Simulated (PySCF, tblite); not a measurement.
# C6H12O2: a rotation path, then NMR shifts on frames

How do NMR shifts of C6H12O2 (`C=C(CO)COCC`) change as the atoms move?

Computed with tblite 0.8.0 and PySCF 2.14.0, with density-fitted response routines of our own, on a single molecule in the gas phase. Atoms count from 0, in the outputs and in this text.

## Step 1: Starting geometry

20 atoms, charge 0, multiplicity 1; geometry from: GFN2-xTB.

Bonds of the start (Å): C0–C1 1.32, C1–C2 1.51, C2–O3 1.41, C1–C4 1.51, C4–O5 1.41, O5–C6 1.41, C6–C7 1.52, C0–H8 1.08, C0–H9 1.08, C2–H10 1.09, C2–H11 1.10, O3–H12 0.97, C4–H13 1.10, C4–H14 1.10, C6–H15 1.10, C6–H16 1.10, C7–H17 1.09, C7–H18 1.09, C7–H19 1.09.

## Step 2: A band between two rotamers with GFN2-xTB

The job: settings as JSON, then the geometry in Å.

```
{"job": {"kind": "neb", "xc": "GFN2-xTB", "basis": "xTB", "atoms": [2, 1, 4, 5], "turn": 120}, "charge": 0, "multiplicity": 1}
C     -2.328254     0.536643    -1.598020
C     -1.616155    -0.034860    -0.641911
C     -2.148248    -0.256610     0.752811
O     -1.559265     0.604140     1.697121
C     -0.200115    -0.499117    -0.868133
O      0.651545     0.084667     0.096530
C      2.004633    -0.287222    -0.037847
C      2.809282     0.439580     1.026751
H     -1.928853     0.705827    -2.584191
H     -3.343843     0.850900    -1.430777
H     -3.222628    -0.060416     0.787238
H     -1.974680    -1.307970     1.039630
H     -0.606297     0.604915     1.523464
H      0.134834    -0.229397    -1.881026
H     -0.157420    -1.599581    -0.779282
H      2.365124    -0.018540    -1.042859
H      2.105618    -1.378343     0.076983
H      3.860206     0.180158     0.938237
H      2.694420     1.513312     0.906280
H      2.454950     0.162594     2.015966
```

With the program's defaults for keys left out, this is: GFN2-xTB climbing-image nudged elastic band, gas phase.

Started as:

```bash
$ OMP_NUM_THREADS=1 python probes_run.py task.json out
```

One launch serves the whole session: the jobs run in the order shown.

The log of the run:

```text
image   E - E0 / eV
  0      -0.0000
  1      -0.0004
  2       0.0075
  3       0.0205
  4       0.0349
  5       0.0508
  6       0.0711
  7       0.0892
  8       0.0138
```

The final band, with the dihedral C2–C1–C4–O5:

```
image  dihedral (°)  energy (eV)  energy (kcal/mol)
    0           -54        0.000                0.0
    1           -44        0.000                0.0
    2           -33        0.007                0.2
    3           -21        0.020                0.5
    4            -9        0.035                0.8
    5             4        0.051                1.2
    6            17        0.071                1.6
    7            31        0.089                2.1
    8            40        0.014                0.3
```

## Step 3: Nuclear shieldings: image 0, PBE0/pcSseg-1

The job: settings as JSON, then the geometry in Å.

```
{"job": {"kind": "nmr", "xc": "PBE0", "basis": "pcSseg-1", "pop": false}, "charge": 0, "multiplicity": 1}
C     -2.328300     0.536600    -1.598000
C     -1.616200    -0.034900    -0.641900
C     -2.148200    -0.256600     0.752800
O     -1.559300     0.604100     1.697100
C     -0.200100    -0.499100    -0.868100
O      0.651500     0.084700     0.096500
C      2.004600    -0.287200    -0.037800
C      2.809300     0.439600     1.026800
H     -1.928900     0.705800    -2.584200
H     -3.343800     0.850900    -1.430800
H     -3.222600    -0.060400     0.787200
H     -1.974700    -1.308000     1.039600
H     -0.606300     0.604900     1.523500
H      0.134800    -0.229400    -1.881000
H     -0.157400    -1.599600    -0.779300
H      2.365100    -0.018500    -1.042900
H      2.105600    -1.378300     0.077000
H      3.860200     0.180200     0.938200
H      2.694400     1.513300     0.906300
H      2.455000     0.162600     2.016000
```

Method: GIAO PBE0/pcSseg-1 NMR shielding, non-relativistic, gas phase.

The log of the run:

```text
coarse grid: 16128 points
cycle   1  E = -385.5857221575  dE =  9.402e-01  |g| = 7.914e-01  |ddm| = 3.806e+00
cycle   2  E = -385.4865656471  dE =  9.916e-02  |g| = 1.095e+00  |ddm| = 1.595e+00
cycle   3  E = -385.7033811941  dE = -2.168e-01  |g| = 9.904e-02  |ddm| = 1.049e+00
cycle   4  E = -385.7051601246  dE = -1.779e-03  |g| = 3.724e-02  |ddm| = 1.101e-01
cycle   5  E = -385.7054710232  dE = -3.109e-04  |g| = 8.523e-03  |ddm| = 3.558e-02
cycle   6  E = -385.7054818708  dE = -1.085e-05  |g| = 3.863e-03  |ddm| = 8.906e-03
cycle   7  E = -385.7054847351  dE = -2.864e-06  |g| = 6.551e-04  |ddm| = 3.530e-03
final grid: 154128 points
cycle   8  E = -385.7757637456  dE = -4.325e-05  |g| = 1.373e-02  |ddm| = 3.339e-02
cycle   9  E = -385.7757341498  dE =  2.960e-05  |g| = 1.891e-02  |ddm| = 2.191e-02
cycle  10  E = -385.7758006925  dE = -6.654e-05  |g| = 1.690e-03  |ddm| = 1.328e-02
cycle  11  E = -385.7758013166  dE = -6.242e-07  |g| = 1.554e-04  |ddm| = 1.542e-03
cycle  12  E = -385.7758013187  dE = -2.121e-09  |g| = 1.276e-04  |ddm| = 2.267e-04
cycle  13  E = -385.7758013222  dE = -3.416e-09  |g| = 2.155e-05  |ddm| = 1.119e-04
cycle  14  E = -385.7758013223  dE = -9.061e-11  |g| = 1.014e-05  |ddm| = 2.518e-05
converged SCF energy = -385.7758013223

GIAO shielding tensors (ppm)
atom      isotropic    diamagn.    paramagn.     s11        s22        s33       span
  0 C       63.989     251.737    -187.749    -37.304     82.101    147.168    184.472
  1 C       32.518     263.145    -230.627    -89.808     28.462    158.900    248.708
  2 C      114.238     240.354    -126.116     94.044    108.724    139.946     45.902
  3 O      291.711     393.868    -102.157    243.962    289.212    341.959     97.996
  4 C      103.952     245.551    -141.598     75.857     95.312    140.689     64.832
  5 O      282.161     403.578    -121.417    229.881    298.254    318.346     88.465
  6 C      115.586     244.040    -128.454     83.545     96.343    166.870     83.324
  7 C      168.926     246.867     -77.941    152.807    167.982    185.987     33.181
  8 H       26.317      31.636      -5.319     23.315     25.160     30.477      7.162
  9 H       26.298      30.094      -3.796     23.303     25.071     30.520      7.217
 10 H       27.480      29.370      -1.890     23.630     26.978     31.831      8.201
 11 H       27.055      29.376      -2.321     24.256     25.843     31.067      6.811
 12 H       29.087      35.188      -6.101     16.365     26.639     44.258     27.893
 13 H       27.580      33.014      -5.433     23.838     26.890     32.013      8.176
 14 H       27.346      31.650      -4.304     24.677     26.184     31.177      6.500
 15 H       28.169      30.603      -2.434     24.049     27.598     32.861      8.812
 16 H       28.022      30.648      -2.626     24.252     27.243     32.571      8.319
 17 H       30.649      26.708       3.941     26.617     27.587     37.742     11.125
 18 H       30.213      29.782       0.431     26.496     28.614     35.529      9.033
 19 H       30.295      29.883       0.412     26.291     29.053     35.541      9.250
```

Wall time 2.1 min (1 thread, shared host).

The references, computed at this level on geometries of the same kind, shield at (ppm): ¹H TMS 31.72, ¹³C TMS 186.9, ¹⁷O H2O 336.1. Their shielding less the atom's gives the shift. The references are single molecules in the gas phase, so shifts against H2O, NH3, PH3, H3PO4 or CFCl3 are not on the usual liquid scales and can be off by tens of ppm. Each atom is listed at this fixed geometry, with no averaging over motion; a spectrum would average atoms that exchange fast.

```
atoms                                 environment  σ (ppm)  δ (ppm)
   C1             fully substituted alkene carbon     32.5    154.4
   C0                        terminal =CH2 carbon     64.0    122.9
   C4                 allylic sp3 CH2 bonded to O    104.0     83.0
   C2                 allylic sp3 CH2 bonded to O    114.2     72.7
   C6                         sp3 CH2 bonded to O    115.6     71.3
   C7                               methyl carbon    168.9     18.0
   H9          hydrogen on a terminal =CH2 carbon    26.30     5.42
   H8          hydrogen on a terminal =CH2 carbon    26.32     5.40
  H11  hydrogen on an allylic sp3 CH2 bonded to O    27.06     4.66
  H14  hydrogen on an allylic sp3 CH2 bonded to O    27.35     4.37
  H10  hydrogen on an allylic sp3 CH2 bonded to O    27.48     4.24
  H13  hydrogen on an allylic sp3 CH2 bonded to O    27.58     4.14
  H16          hydrogen on an sp3 CH2 bonded to O    28.02     3.70
  H15          hydrogen on an sp3 CH2 bonded to O    28.17     3.55
  H12               hydrogen on an alcohol oxygen    29.09     2.63
  H18                 hydrogen on a methyl carbon    30.21     1.50
  H19                 hydrogen on a methyl carbon    30.30     1.42
  H17                 hydrogen on a methyl carbon    30.65     1.07
   O5                                ether oxygen    282.2     53.9
   O3                              alcohol oxygen    291.7     44.4
```

The fields below are evaluated on a grid from the run's orbitals.

Frontier orbitals at PBE0/pcSseg-1, with the share of their density that lies nearest to each atom:

```
orbital  energy (eV)                                        lies on
   HOMO        -7.30                              O3 66 %; H11 10 %
   LUMO         0.00  C0, C1 about 29 % each; H8, H9 about 9 % each
```

ELF in a plane through or near 9 of the atoms.

Ten even steps from ' ' (0.00) to '@' (1.00):
```
                                                        
                                                        
                                                        
                          ..--..      ..                
                --**==    %%@@##    ==++::              
              ==@@@@@@::  @@@@@@::  **##++..            
              --@@@@@@==  @@@@@@::  ++**++..            
        ::--    ##@@%%--  ==##**==--##**++==--          
      --@@@@##::++----****##--##%%==@@##****++..        
      ##@@@@@@**%%++--%%==##++%%**%%****--++==          
      ##@@@@@@--**%%--**####::::**####::                
      ::%%##**####==  ==%%**    ++%%##++++..            
        ....++@@@@%%  ..==......==::==@@@@@@::          
          ..%%@@@@@@      ==##**####**@@@@@@**          
            ##@@@@@@      ==**%%%%**::##@@@@--          
              ..::          --%%%%++    ::..            
                            ::**##==                    
                              ::::..                    
                                                        
                                                        
```
The map spans 13.1 Å across and 9.3 Å up, centred on the molecule. Atoms in the plane (x, y in Å): C1 (1.7, 0.2), C2 (1.9, -1.2), O5 (-0.7, 0.1), C6 (-1.9, 0.5), H10 (2.9, -1.5), H13 (0.3, 1.9), H15 (-2.1, 1.6), H17 (-4.0, 0.0), H19 (-2.9, -1.4).

On the surface of density 0.002 e/bohr³ the electrostatic potential runs from -1.94 V near O3 to 0.85 V near H13.

[end of part 1 of 2]
